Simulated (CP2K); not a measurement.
# GFN1-xTB run of C2H2AlF (SMILES F[C]1=[CH][AlH]1)

Aim: the energy difference between two shapes of C2H2AlF at GFN1-xTB, from 2 runs. 

The calculation is run with CP2K 2026.2.

4 further runs of the same task are left out: 1 that didn't finish, 3 set aside as unsound or not needed.

## (1) Starting point

The species is C2H2AlF (6 atoms), meant as a singlet with charge 0. SMILES: `F[C]1=[CH][AlH]1`. The shape comes from GFN2-xTB, which is rough for such elements, and wasn't checked as a minimum.

Bond lengths: F1–C2 1.359 Å, C2–C3 1.388 Å, C2–Al4 1.943 Å, C3–Al4 1.934 Å, C3–H5 1.086 Å, Al4–H6 1.561 Å. Angles: F1–C2–C3 121.5°, F1–C2–Al4 169.8°, C3–C2–Al4 68.7°, C2–C3–Al4 69.4°, C2–Al4–C3 42.0°, C2–C3–H5 126.3°, Al4–C3–H5 164.4°, C2–Al4–H6 158.2°, C3–Al4–H6 159.8°.

## (2) Energy and gradient at GFN1-xTB

Contents of molecule.xyz:

```xyz
6

F      0.033970    -1.993140     0.896860
C     -0.179460    -0.765740     0.353830
C      0.874940     0.042950    -0.047280
Al    -0.818980     0.913620    -0.384800
H      1.932160    -0.197340     0.022340
H     -1.842620     1.999650    -0.840960
```

Contents of calc.inp:

```
&force_eval
    method Quickstep
    &dft
        charge 0
        multiplicity 1
        &qs
            method XTB
            eps_default 1.0E-10
            &xtb
                gfn_type TBLITE
                &tblite
                    method GFN1
                &end tblite
                check_atomic_charges F
            &end xtb
        &end qs
        # no periodic images
        &poisson
            periodic NONE
            poisson_solver ANALYTIC
        &end poisson
        &scf
            scf_guess ATOMIC
            eps_scf 1.0E-06
            max_scf 150
            added_mos 2
            &diagonalization
                algorithm STANDARD
            &end diagonalization
            &mixing
                method DIRECT_P_MIXING
                alpha 0.4
            &end mixing
        &end scf
        &print
            &moments
                periodic F
                reference COM
                max_moment 1
            &end moments
            &mo ON
                energies T
                occupation_numbers T
                ndigits 6
                &each
                    qs_scf 0
                &end each
                add_last NUMERIC
            &end mo
            &hirshfeld OFF
            &end hirshfeld
        &end print
    &end dft
    &subsys
        &cell
            abc [angstrom] 11.8 12 9.7
            periodic NONE
        &end cell
        &topology
            coord_file_name molecule.xyz
            coord_file_format XYZ
            &center_coordinates
            &end center_coordinates
        &end topology
    &end subsys
    &print
        &forces ON
        &end forces
    &end print
&end force_eval
&global
    project_name calc
    run_type ENERGY_FORCE
    print_level MEDIUM
&end global
```

On the command line:

```bash
$ OMP_NUM_THREADS=1 cp2k.psmp -i calc.inp > calc.out 2>&1
```

The program printed, cut to the lines that bear on the results:

```text
CP2K| version string:                                       CP2K version 2026.2
[...]
 GLOBAL| Method name                                                        CP2K
[...]
 GLOBAL| Run type                                                   ENERGY_FORCE
[...]
                             - Atoms:                                          6
[...]
                             - Spherical basis functions:                     25
[...]
 Number of electrons:                                                         20
[...]
  *** SCF run converged in    13 steps ***
[...]
  Fermi energy:                                                -0.31628491803419
[...]
 TB_DIPOLE| Moment [Debye]         -1.46544874       2.98766255      -1.29779171
 TB_DIPOLE| Derivative [a.u.]       0.00000000       0.00000000       0.00000000
[...]
 ENERGY| Total FORCE_EVAL ( QS ) energy [hartree]            -11.590237441412521
 FORCES| Atomic forces [hartree/bohr]
 FORCES|   Atom     x               y               z               |f|
 FORCES|      1  5.69767303E-03 -1.42398318E-03  5.03402754E-04   5.89445675E-03
 FORCES|      2 -1.06716074E-02  1.21794622E-02 -5.23570700E-03   1.70186701E-02
 FORCES|      3 -7.66368592E-03  1.00989771E-03 -2.52050786E-04   7.73404841E-03
 FORCES|      4  5.81140355E-03 -4.94203368E-03  2.11244701E-03   7.91571479E-03
 FORCES|      5  5.18886121E-03 -2.97339507E-03  1.18811577E-03   6.09729268E-03
 FORCES|      6  1.63735550E-03 -3.84994800E-03  1.68379225E-03   4.50978813E-03
 FORCES| Sum    -1.65882932E-16 -4.11996826E-17 -8.43509290E-17
 FORCES| Total atomic force                                       1.90603359E-16
[...]
```

It took 0.44 s on 1 thread of Arm Neoverse N1, shared host; peak memory 0.14 GiB.

## (3) The distorted shape, same level

Contents of molecule.xyz:

```xyz
6

F      0.186200    -1.946592     0.828038
C     -0.134524    -0.744817     0.444116
C      1.032720     0.123448    -0.110589
Al    -0.790257     1.007424    -0.439332
H      1.956172    -0.243180     0.004065
H     -1.818059     1.938412    -0.857344
```

Contents of mol.inp:

```
&FORCE_EVAL
  METHOD Quickstep
  &DFT
    &QS
      METHOD XTB
      EPS_DEFAULT 1.0E-10
      &XTB
        GFN_TYPE TBLITE
        &TBLITE
          METHOD GFN1
        &END TBLITE
        CHECK_ATOMIC_CHARGES F
      &END XTB
    &END QS
    &POISSON
      PERIODIC NONE
      POISSON_SOLVER ANALYTIC
    &END POISSON
    # SCF settings
    &SCF
      SCF_GUESS ATOMIC
      EPS_SCF 1.0E-06
      MAX_SCF 150
      ADDED_MOS 2
      &DIAGONALIZATION
        ALGORITHM STANDARD
      &END DIAGONALIZATION
      &MIXING
        METHOD DIRECT_P_MIXING
        ALPHA 0.4
      &END MIXING
    &END SCF
    &PRINT
      &MOMENTS
        PERIODIC F
        REFERENCE COM
        MAX_MOMENT 1
      &END MOMENTS
      &MO ON
        ENERGIES T
        OCCUPATION_NUMBERS T
        NDIGITS 6
        &EACH
          QS_SCF 0
        &END EACH
        ADD_LAST NUMERIC
      &END MO
      &HIRSHFELD OFF
      &END HIRSHFELD
    &END PRINT
  &END DFT
  &SUBSYS
    &CELL
      ABC 11.8 11.9 9.7
      PERIODIC NONE
    &END CELL
    &TOPOLOGY
      COORD_FILE_NAME molecule.xyz
      COORD_FILE_FORMAT XYZ
      &CENTER_COORDINATES
      &END CENTER_COORDINATES
    &END TOPOLOGY
  &END SUBSYS
  # extra output
  &PRINT
    &FORCES ON
    &END FORCES
  &END PRINT
&END FORCE_EVAL

&GLOBAL
  PROJECT mol
  RUN_TYPE ENERGY_FORCE
  PRINT_LEVEL MEDIUM
&END GLOBAL
```

On the command line:

```bash
$ OMP_NUM_THREADS=1 cp2k.psmp -i mol.inp > mol.out 2>&1
```

The program printed, cut to the lines that bear on the results:

```text
CP2K| version string:                                       CP2K version 2026.2
[...]
 GLOBAL| Method name                                                        CP2K
[...]
 GLOBAL| Run type                                                   ENERGY_FORCE
[...]
                             - Atoms:                                          6
[...]
                             - Spherical basis functions:                     25
[...]
 Number of electrons:                                                         20
[...]
  *** SCF run converged in    13 steps ***
[...]
  Fermi energy:                                                -0.31580720524648
[...]
 TB_DIPOLE| Moment [Debye]         -1.81672768       2.75121068      -1.08242810
 TB_DIPOLE| Derivative [a.u.]       0.00000000       0.00000000       0.00000000
[...]
 ENERGY| Total FORCE_EVAL ( QS ) energy [hartree]            -11.555047698793027
 FORCES| Atomic forces [hartree/bohr]
 FORCES|   Atom     x               y               z               |f|
 FORCES|      1  6.08011319E-03 -2.80610845E-02  1.44218049E-02   3.21306815E-02
 FORCES|      2  4.50222184E-02  9.44769128E-02 -5.80116039E-02   1.19658821E-01
 FORCES|      3 -1.57200629E-01 -1.52948440E-02  2.87737102E-02   1.60542507E-01
 FORCES|      4  5.38188823E-02 -4.64622319E-02  2.13959646E-02   7.42495683E-02
 FORCES|      5  7.02865739E-02 -1.96096576E-02 -2.02629592E-04   7.29711053E-02
 FORCES|      6 -1.80071586E-02  1.49509052E-02 -6.37724617E-03   2.42581243E-02
 FORCES| Sum    -4.16333634E-17  2.25514052E-17  1.99493200E-17
 FORCES| Total atomic force                                       5.13797450E-17
[...]
```

It took 0.44 s on 1 thread of Arm Neoverse N1, shared host; peak memory 0.14 GiB.

## (4) Outcome

At GFN1-xTB:

```
                                                  quantity         value
                                 first shape: total energy  -11.59024 Eh
    first shape: dipole moment (from atomic charges alone)        3.57 D
                                  first shape: HOMO energy     -10.64 eV
                                  first shape: LUMO energy      -7.71 eV
                                first shape: HOMO–LUMO gap       2.93 eV
                     first shape: largest force on an atom    0.875 eV/Å
                             distorted shape: total energy  -11.55505 Eh
distorted shape: dipole moment (from atomic charges alone)        3.47 D
                              distorted shape: HOMO energy     -10.67 eV
                              distorted shape: LUMO energy      -7.70 eV
                            distorted shape: HOMO–LUMO gap       2.97 eV
                 distorted shape: largest force on an atom    8.255 eV/Å
                    energy change with the atoms displaced      0.958 eV
```

What this shows: With the atoms displaced the energy rises by 0.96 eV (22.1 kcal/mol). The first shape isn't relaxed at this level, so the change isn't measured from a minimum. The largest force (first shape) is 0.88 eV/Å: the shape isn't a stationary point for this species at this level. The dipole (first shape) comes from point charges on the atoms alone, without atomic dipoles, so it is partial. The dipole (distorted shape) comes from point charges on the atoms alone, without atomic dipoles, so it is partial.
